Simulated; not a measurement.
CH5FOSeSi, SMILES OC(F)([SiH3])[SeH]: vertical spin-state energies, run with the DFT code, driven from Python.

Input file `ch5fosesi.xyz`:
```text
10

O    -1.65880    0.48540    0.43620
C    -0.31100    0.50470    0.38360
F     0.17520    0.51630    1.65620
Si    0.36050   -1.01140   -0.52520
Se    0.32360    2.08180   -0.57540
H    -1.98780   -0.15430    1.06830
H     1.78290   -1.02560   -0.56230
H    -0.20810   -1.00110   -1.89870
H    -0.18190   -2.20550    0.22620
H     1.78850    1.75830   -0.20600
```

`spin_ch5fosesi.py`:
```python
# -*- coding: utf-8 -*-
'''Gap between spin states of CH5FOSeSi at one geometry.'''

import dft as az

ch5fosesi = az.Crystal.molecule_from_extxyz('ch5fosesi.xyz')

job = ch5fosesi.calculation()
job = job.basis(gaussian='6-31G*').functional('hf')
found = {}
for unpaired in [0, 2]:
    data = job.spin('collinear', total=unpaired).run().report
    s = unpaired / 2
    found[unpaired] = data['free_energy_ev']
    print(f'2S+1 = {unpaired + 1}: E = {found[unpaired]:.5f} eV, <S^2> = {abs(data["mean_field"]["state"]["spin_squared"]):.3f} (pure state {s * (s + 1):.2f})')
lowest = min(found, key=found.get)
for unpaired, e in found.items():
    print(f'multiplicity {unpaired + 1}: {23.060548 * (e - found[lowest]):.1f} kcal/mol above the lowest')
```

Which spin state is lowest at this geometry, and how far above lie the others?

In order: multiplicity 1 (+0.00 eV) and multiplicity 3 (+4.23 eV), all at the one geometry.

What the script printed:

Output of `python spin_ch5fosesi.py`:
```text
2S+1 = 1: E = -79007.86540 eV, <S^2> = 0.000 (pure state 0.00)
2S+1 = 3: E = -79003.63583 eV, <S^2> = 2.026 (pure state 2.00)
multiplicity 1: 0.0 kcal/mol above the lowest
multiplicity 3: 97.5 kcal/mol above the lowest
```

Notes:
- Total energies depend on the basis set; only differences at equal settings carry meaning.
- The geometry is a force-field or estimated start, not a minimum of this method, and the basis set is short of its limit. All parts are taken at fixed geometry, without zero-point energy.
- Hartree-Fock leaves correlation out, so it favours high-spin states too much.
- Wall time of the script: 16 s on 1 thread of Arm Neoverse V1 (shared host), peak memory 0.4 GiB.
